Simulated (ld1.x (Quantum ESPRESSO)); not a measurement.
**Pseudopotential generation for curium: PAW, PBE**

Do these settings give a usable potential? It is generated, then checked for transferability, scattering, ghosts and hardness.

Program: ld1.x (Quantum ESPRESSO) 7.5. Reference atom: PBE, scalar-relativistic, spherical and spin-unpolarised. All values are calculated.

## Step 1: Starting point

Typed settings, in words:

| Item | Value |
| --- | --- |
| element | curium (Cm, Z = 96) |
| type | PAW |
| frozen core | [Xe] 4f14 5d10 6s2 |
| valence charge | 16 |
| reference configuration | 5f7 6p6 6d1 7s0 7p0 (charge +2) |
| partial waves | 7s (bound, empty): rcut 2.25, rcutus 2.80 bohr; 7s channel at -0.25 Ry: rcut 2.25, rcutus 2.80 bohr; 6p (bound): rcut 2.30, rcutus 2.75 bohr; 7p (bound, empty): rcut 2.30, rcutus 2.75 bohr; 6d (bound): rcut 2.30, rcutus 2.75 bohr; 6d channel at -0.55 Ry: rcut 2.30, rcutus 2.75 bohr; 5f (bound): rcut 1.25, rcutus 1.75 bohr; 5f channel at -1.15 Ry: rcut 1.25, rcutus 1.75 bohr |
| local potential | all-electron potential smoothed inside 2.55 bohr (lloc = -2) |
| core correction | Bessel-smoothed model core inside 1.00 bohr |
| augmentation charge | BESSEL, radius 1.30 bohr |

## Step 2: The generation run

File Cm.in:

```
 &input
   title='Cm', zed=96., rel=1, dft='PBE', iswitch=3,
   config='[Rn] 5f7 6d1 7s0 7p0',
   nld=4, rlderiv=3.05, eminld=-5.0, emaxld=5.0, deld=0.02
 /
 &inputp
   pseudotype=3, lpaw=.true., tm=.true., lloc=-2, rcloc=2.55,
   nlcc=.true., new_core_ps=.true., rcore=1.00,
   which_augfun='BESSEL', rmatch_augfun=1.30,
   file_pseudopw='Cm.UPF', file_wfcaegen='ae.wfc', file_wfcncgen='nc.wfc', file_beta='beta', file_chi='chi', file_wfcusgen='us.wfc'
 /
8
7S  1  0   0.00   0.00  2.25  2.80  0.0
7S  1  0   0.00  -0.25  2.25  2.80  0.0
6P  2  1   6.00   0.00  2.30  2.75  0.0
7P  3  1   0.00   0.00  2.30  2.75  0.0
6D  3  2   1.00   0.00  2.30  2.75  0.0
6D  3  2   0.00  -0.55  2.30  2.75  0.0
5F  4  3   7.00   0.00  1.25  1.75  0.0
5F  4  3   0.00  -1.15  1.25  1.75  0.0
 &test
   configts(1)='5f7 6p6 6d1 7s0 7p0'
 /
```

Run with:

```sh
$ ld1.x < Cm.in > Cm.out
```

What the program wrote to Cm.out (without the banner and most projector matrices):

```text
     Program LD1 v.7.5
     --------------------------- All-electron run ----------------------------

     Cm
     scalar relativistic calculation

     atomic number is 96.00
     dft =PBE   lsd =0 sic =0 latt =0  beta=0.20 tr2=1.0E-14
     Exchange-correlation= PBE
                           (   1   4   3   4   0   0   0)
     mesh =1295 r(mesh) = 100.54967 a.u. xmin = -7.00 dx = 0.01250
     1 Ry =  13.60569312 eV, c = 137.03599908

     n l     nl                  e(Ry)          e(Ha)          e(eV)
     1 0     1S 1( 2.00)     -9481.3121     -4740.6561   -128999.8234
     2 0     2S 1( 2.00)     -1803.2138      -901.6069    -24533.9730
     2 1     2P 1( 6.00)     -1472.7957      -736.3979    -20038.4063
     3 0     3S 1( 2.00)      -462.4582      -231.2291     -6292.0643
     3 1     3P 1( 6.00)      -371.7550      -185.8775     -5057.9848
     4 0     4S 1( 2.00)      -121.7305       -60.8653     -1656.2282
     4 1     4P 1( 6.00)       -92.1840       -46.0920     -1254.2273
     3 2     3D 1(10.00)      -298.6855      -149.3427     -4063.8231
     5 0     5S 1( 2.00)       -28.5323       -14.2661      -388.2012
     5 1     5P 1( 6.00)       -19.2105        -9.6053      -261.3726
     4 2     4D 1(10.00)       -64.3932       -32.1966      -876.1146
     6 0     6S 1( 2.00)        -5.1425        -2.5713       -69.9679
     5 2     5D 1(10.00)        -9.9169        -4.9584      -134.9258
     4 3     4F 1(14.00)       -35.5875       -17.7938      -484.1932
     6 1     6P 1( 6.00)        -2.9253        -1.4627       -39.8014
     5 3     5F 1( 7.00)        -1.5182        -0.7591       -20.6567
     6 2     6D 1( 1.00)        -1.0675        -0.5338       -14.5244
     7 0     7S 1( 0.00)        -1.1681        -0.5841       -15.8932
     7 1     7P 1( 0.00)        -0.7735        -0.3867       -10.5237

     final scf error:  2.3E-15 reached in  34 iterations

     Etot =  -62449.849548 Ry,  -31224.924774 Ha, -849673.488526 eV

     Ekin =   75030.037306 Ry,   37515.018653 Ha, 1020835.662591 eV
     Encl = -159427.768353 Ry,  -79713.884177 Ha,-2169125.291499 eV
     Eh   =   22967.236456 Ry,   11483.618228 Ha,  312485.171098 eV
     Exc  =   -1019.354956 Ry,    -509.677478 Ha,  -13869.030716 eV

     normalization and overlap integrals

     s(1S/1S) =  1.000000  <r> =   0.0128  <r2> =    0.0002  r(max) =   0.0075
     s(2S/2S) =  1.000000  <r> =   0.0536  <r2> =    0.0034  r(max) =   0.0450
     s(2P/2P) =  1.000000  <r> =   0.0506  <r2> =    0.0031  r(max) =   0.0392
     s(3S/3S) =  1.000000  <r> =   0.1385  <r2> =    0.0220  r(max) =   0.1285
     s(3P/3P) =  1.000000  <r> =   0.1439  <r2> =    0.0240  r(max) =   0.1318
     s(4S/4S) =  1.000000  <r> =   0.2986  <r2> =    0.1006  r(max) =   0.2860
     s(4P/4P) =  1.000000  <r> =   0.3237  <r2> =    0.1189  r(max) =   0.3082
     s(3D/3D) =  1.000000  <r> =   0.1312  <r2> =    0.0201  r(max) =   0.1079
     s(5S/5S) =  1.000000  <r> =   0.6128  <r2> =    0.4196  r(max) =   0.5831
     s(5P/5P) =  1.000000  <r> =   0.6923  <r2> =    0.5377  r(max) =   0.6526
     s(4D/4D) =  1.000000  <r> =   0.3351  <r2> =    0.1291  r(max) =   0.3082
     s(6S/6S) =  1.000000  <r> =   1.3429  <r2> =    2.0139  r(max) =   1.2345
     s(5D/5D) =  1.000000  <r> =   0.8044  <r2> =    0.7344  r(max) =   0.7303
     s(4F/4F) =  1.000000  <r> =   0.3275  <r2> =    0.1250  r(max) =   0.2653
     s(6P/6P) =  1.000000  <r> =   1.6702  <r2> =    3.1357  r(max) =   1.4891
     s(5F/5F) =  1.000000  <r> =   1.2162  <r2> =    1.8080  r(max) =   0.9145
     s(6D/6D) =  1.000000  <r> =   2.6083  <r2> =    7.8336  r(max) =   2.1131
     s(7S/7S) =  1.000000  <r> =   3.3201  <r2> =   12.2775  r(max) =   2.9986
     s(7P/7P) =  1.000000  <r> =   4.3035  <r2> =   20.6023  r(max) =   3.8987

     ------------------------ End of All-electron run ------------------------

     --------------------- Generating PAW atomic setup --------------------

      Generating local potential from pseudized AE potential:
      Matching radius rcloc =   2.5500
      Enforcing V''(0)=0 (lloc=-2)

      Local pseudo, rcloc= 2.549 Estimated cut-off energy=     4.92 Ry

      Computing core charge for nlcc:

       r > 1.01 : true rho core
      Core charge pseudized with two Bessel functions
      Integrated core pseudo-charge :  29.43
      Wfc-us  7S rcutus= 2.817  Estimated cut-off energy=    15.37 Ry
      Wfc-us  7S rcutus= 2.817  Estimated cut-off energy=     6.63 Ry
      Wfc-us  6P rcutus= 2.747  Estimated cut-off energy=    11.52 Ry
      Wfc-us  7P rcutus= 2.747  Estimated cut-off energy=    21.53 Ry
      Wfc-us  6D rcutus= 2.747  Estimated cut-off energy=    15.20 Ry
      Wfc-us  6D rcutus= 2.747  Estimated cut-off energy=    17.08 Ry
      Wfc-us  5F rcutus= 1.752  Estimated cut-off energy=    52.10 Ry
      Wfc-us  5F rcutus= 1.752  Estimated cut-off energy=    55.72 Ry

     Required augmentation: BESSEL   radius:    1.300000
     Suggested rho cutoff for augmentation:  89.53 Ry

     Estimated PAW energy =-1135.888855 Ryd

     The PAW screened D coefficients
     1.18577    -0.57303     0.00000     0.00000     0.00000     0.00000
     0.00000     0.00000
    -0.57303     0.41599     0.00000     0.00000     0.00000     0.00000
     0.00000     0.00000
     0.00000     0.00000    -1.23888     0.20132     0.00000     0.00000
     0.00000     0.00000
     0.00000     0.00000     0.20132    -0.20875     0.00000     0.00000
     0.00000     0.00000
     0.00000     0.00000     0.00000     0.00000    -0.17097    -0.12797
     0.00000     0.00000
     0.00000     0.00000     0.00000     0.00000    -0.12797    -0.09299
     0.00000     0.00000
     0.00000     0.00000     0.00000     0.00000     0.00000     0.00000
    -4.23862    -2.27300
     0.00000     0.00000     0.00000     0.00000     0.00000     0.00000
    -2.27300    -1.22279

     The PAW descreened D coefficients (US)
    -3.39129     0.41421     0.00000     0.00000     0.00000     0.00000
     0.00000     0.00000
     0.41421     0.08592     0.00000     0.00000     0.00000     0.00000
     0.00000     0.00000
     0.00000     0.00000     0.08216    -1.83856     0.00000     0.00000
     0.00000     0.00000
     0.00000     0.00000    -1.83856    -2.74872     0.00000     0.00000
     0.00000     0.00000
     0.00000     0.00000     0.00000     0.00000    -0.30158    -0.18022
     0.00000     0.00000
     0.00000     0.00000     0.00000     0.00000    -0.18022    -0.10315
     0.00000     0.00000
     0.00000     0.00000     0.00000     0.00000     0.00000     0.00000
    -1.10045    -0.47708
     0.00000     0.00000     0.00000     0.00000     0.00000     0.00000
    -0.47708    -0.19485

     ------------------- End of pseudopotential generation -------------------

     [... the all-electron block is printed once more ...]


     Computing logarithmic derivative in   3.05543

       Warning: n=1, l=0 expected 0 nodes, found 1
       Setting wfc to zero for this iteration
       (This warning will only be printed once per wavefunction)

       Zero norm: self consistency problem; state:  4 (l=  0, j=0.0)
     Computing logarithmic derivative in   3.05543
     Computing the partial wave expansion
     R is outside the sphere for l=    0 j= 0.00
     R is outside the sphere for l=    0 j= 0.00
     R is outside the sphere for l=    1 j= 0.00
     R is outside the sphere for l=    1 j= 0.00
     R is outside the sphere for l=    2 j= 0.00
     R is outside the sphere for l=    2 j= 0.00
     R is outside the sphere for l=    3 j= 0.00
     R is outside the sphere for l=    3 j= 0.00

     ---------------------- Testing the pseudopotential ----------------------

     Cm
     scalar relativistic calculation

     atomic number is 96.00   valence charge is 16.00
     dft = SLA  PW   PBX  PBC   lsd =0 sic =0 latt =0  beta=0.20 tr2=1.0E-14
     mesh =1295 r(mesh) = 100.54967 xmin = -7.00 dx = 0.01250

     n l     nl             e AE (Ry)        e PS (Ry)    De AE-PS (Ry)
     4 3     5F   1( 7.00)       -1.51824       -1.51824        0.00000
     2 1     6P   1( 6.00)       -2.92535       -2.92535        0.00000
     3 2     6D   1( 1.00)       -1.06752       -1.06752        0.00000
     1 0     7S   1( 0.00)       -1.16813       -1.16813        0.00000
     3 1     7P   1( 0.00)       -0.77348       -0.77348       -0.00000

     eps = 1.4E-15  iter =  4

     Etot =  -62449.849548 Ry,  -31224.924774 Ha, -849673.488526 eV
     Etotps = -1135.888857 Ry,    -567.944428 Ha,  -15454.555205 eV

     Ekin =     331.576342 Ry,     165.788171 Ha,    4511.325950 eV
     Encl =    -566.420255 Ry,    -283.210128 Ha,   -7706.540170 eV
     Ehrt =     118.310011 Ry,      59.155006 Ha,    1609.689705 eV
     Ecxc =   -1019.354954 Ry,    -509.677477 Ha,  -13869.030690 eV
     (Ecc =     -88.365248 Ry,     -44.182624 Ha,   -1202.270443 eV)

     ---------------------- End of pseudopotential test ----------------------
```

Wall time 1.9 s (1 thread, shared host). This counts the later configuration tests of the new file too.

All-electron and pseudo partial waves u(r) = r·R(r), from the program's wave files:

```csv
r (bohr),6d AE,6d PS
0.140,-0.0197,0.0010
0.280,0.1859,0.0081
0.420,-0.0726,0.0263
0.560,-0.2796,0.0592
0.700,-0.2905,0.1083
0.840,-0.1689,0.1725
0.980,0.0045,0.2488
1.120,0.1793,0.3323
1.260,0.3320,0.4174
1.400,0.4547,0.4978
1.540,0.5472,0.5681
1.680,0.6124,0.6242
1.820,0.6545,0.6639
1.960,0.6778,0.6866
2.100,0.6860,0.6938
2.240,0.6825,0.6882
2.380,0.6701,0.6732
2.520,0.6511,0.6521
2.660,0.6272,0.6273
2.800,0.6001,0.6001
2.940,0.5707,0.5707
3.080,0.5400,0.5400
3.220,0.5088,0.5088
3.360,0.4774,0.4774
3.500,0.4464,0.4464
3.640,0.4161,0.4161
```

## Step 3: Testing the new file in other configurations

File Cm.test.in:

```
 &input
   title='Cm', zed=96., rel=1, dft='PBE', iswitch=2,
   config='[Rn] 5f7 6d1 7s0 7p0'
 /
 &test
   file_pseudo='Cm.UPF', nconf=8,
   configts(1)='5f7 6p6 6d1 7s0 7p0',
   configts(2)='5f7 6p6 6d1 7s2 7p0',
   configts(3)='5f7 6p6 6d1 7s1 7p0',
   configts(4)='5f7 6p6 6d0 7s0 7p0',
   configts(5)='5f7 6p6 6d1 7s1 7p1',
   configts(6)='5f6 6p6 6d1 7s2 7p0',
   configts(7)='5f7 6p6 6d1 7s1.5 7p0',
   configts(8)='5f7 6p6 6d2 7s1 7p0'
 /
```

Run with:

```sh
$ ld1.x < Cm.test.in > Cm.test.out
```

Cm.test.out, the pseudopotential blocks, each with the warnings that came before it:

```text
     Warning: n=1, l=0 expected 0 nodes, found 1
     ---------------------- Testing the pseudopotential ----------------------

     Cm
     scalar relativistic calculation

     atomic number is 96.00   valence charge is 16.00
     dft =SLA  PW   PBX  PBC   lsd =0 sic =0 latt =0  beta=0.20 tr2=1.0E-14
     mesh =1295 r(mesh) = 100.54967 xmin = -7.00 dx = 0.01250

     n l     nl             e AE (Ry)        e PS (Ry)    De AE-PS (Ry)
     4 3     5F   1( 7.00)       -1.51824       -1.51824        0.00000
     2 1     6P   1( 6.00)       -2.92535       -2.92535        0.00000
     3 2     6D   1( 1.00)       -1.06752       -1.06752        0.00000
     1 0     7S   1( 0.00)       -1.16813       -1.16813        0.00000
     3 1     7P   1( 0.00)       -0.77348       -0.77348       -0.00000

     eps = 1.4E-15  iter =  4

     Etot =  -62449.849555 Ry,  -31224.924777 Ha, -849673.488621 eV
     Etotps = -1135.888857 Ry,    -567.944428 Ha,  -15454.555205 eV

     Ekin =     331.576342 Ry,     165.788171 Ha,    4511.325950 eV
     Encl =    -566.420255 Ry,    -283.210128 Ha,   -7706.540171 eV
     Ehrt =     118.310011 Ry,      59.155006 Ha,    1609.689705 eV
     Ecxc =   -1019.354954 Ry,    -509.677477 Ha,  -13869.030690 eV
     (Ecc =     -88.365248 Ry,     -44.182624 Ha,   -1202.270443 eV)

     ---------------------- End of pseudopotential test ----------------------
```

7 tests gave no usable energy difference (5f7 6p6 6d1 7s2 7p0; 5f7 6p6 6d1 7s1 7p0; 5f7 6p6 6d0 7s0 7p0; 5f7 6p6 6d1 7s1 7p1; others); the test run stopped with "negative rho".

## Step 4: Does it scatter like the atom?

Taken from the files of the generation run. The phase is arctan(r·u′/u) with u = r·R, unwrapped, with energies in Ry. A pole is an energy at which the radial function vanishes at the test radius. The pseudo phase is shifted by a multiple of π to meet the all-electron one at the reference energy. Levels narrower than the energy grid can be missing from the poles. Left out: s, where the overlap operator is not positive , so their phases aren't trusted. The last column is the largest difference on the grid between −1 and +1 Ry.

| channel | radius (bohr) | reference (Ry) | poles AE | poles PS | window around the reference with phases within 0.05 rad (Ry) | largest difference near zero (rad) |
| --- | --- | --- | --- | --- | --- | --- |
| p | 3.06 | -0.77 | -2.78, 2.73 | -2.78, 2.43 | below 3.3 | 0.018 |
| d | 3.06 | -1.07 | -0.31 | -0.31 | below 2.0 | 0.001 |
| f | 3.06 | -1.52 | -1.47, 2.64 | -1.47, 2.71 | below 4.3 | 0.012 |

Phases (rad) along the scan:

```csv
E (Ry),p AE,p PS,f AE,f PS
-5.00,1.386,1.385,1.418,1.418
-4.48,1.364,1.364,1.408,1.408
-3.96,1.328,1.328,1.396,1.396
-3.44,1.229,1.228,1.381,1.381
-2.92,-1.332,-1.332,1.361,1.361
-2.40,-1.725,-1.725,1.331,1.331
-1.88,-1.810,-1.811,1.260,1.259
-1.36,-1.901,-1.902,-1.730,-1.729
-0.84,-2.064,-2.064,-1.883,-1.883
-0.32,-2.519,-2.521,-2.027,-2.027
0.20,-3.726,-3.744,-2.402,-2.400
0.72,-4.332,-4.348,-3.627,-3.615
1.24,-4.526,-4.541,-4.356,-4.348
1.76,-4.618,-4.636,-4.567,-4.560
2.28,-4.675,-4.697,-4.666,-4.659
2.80,-4.717,-4.749,-4.731,-4.721
3.32,-4.753,-4.802,-4.787,-4.772
3.84,-4.789,-4.877,-4.849,-4.823
4.36,-4.829,-5.035,-4.941,-4.887
4.88,-4.884,-5.781,-5.147,-4.991
```

## Step 5: Plane-wave convergence, by spherical Bessel functions

This step uses the generator's waves and projectors in a separate script. Basis: spherical Bessel functions vanishing at 20 bohr, q² up to the cutoff; potential fixed at the reference.

No cutoffs are read. The overlap operator is not positive in s (lowest eigenvalue -0.242), so the test is not defined there. The ghost test is not conclusive.

## Step 6: What came out

| quantity | value |
| --- | --- |
| cutoffs | not determined |
| bound ghosts | not determined |
| configuration tests | no usable energy difference |
| largest phase difference near zero energy, channels read | 0.018 rad |
| lowest eigenvalue of the overlap (Bessel basis) | -0.242 (s) |

What this shows: The overlap operator is not positive definite in s, so a plane-wave run would break down once the basis is large enough. The test run broke off, so later configurations gave nothing; no test gave an energy difference. No cutoffs are read. Ghosts could not be judged. Near zero energy the phases of the channels with partial waves that could be evaluated agree within 0.018 rad. These are tests on the free atom; a crystal test is still owed.
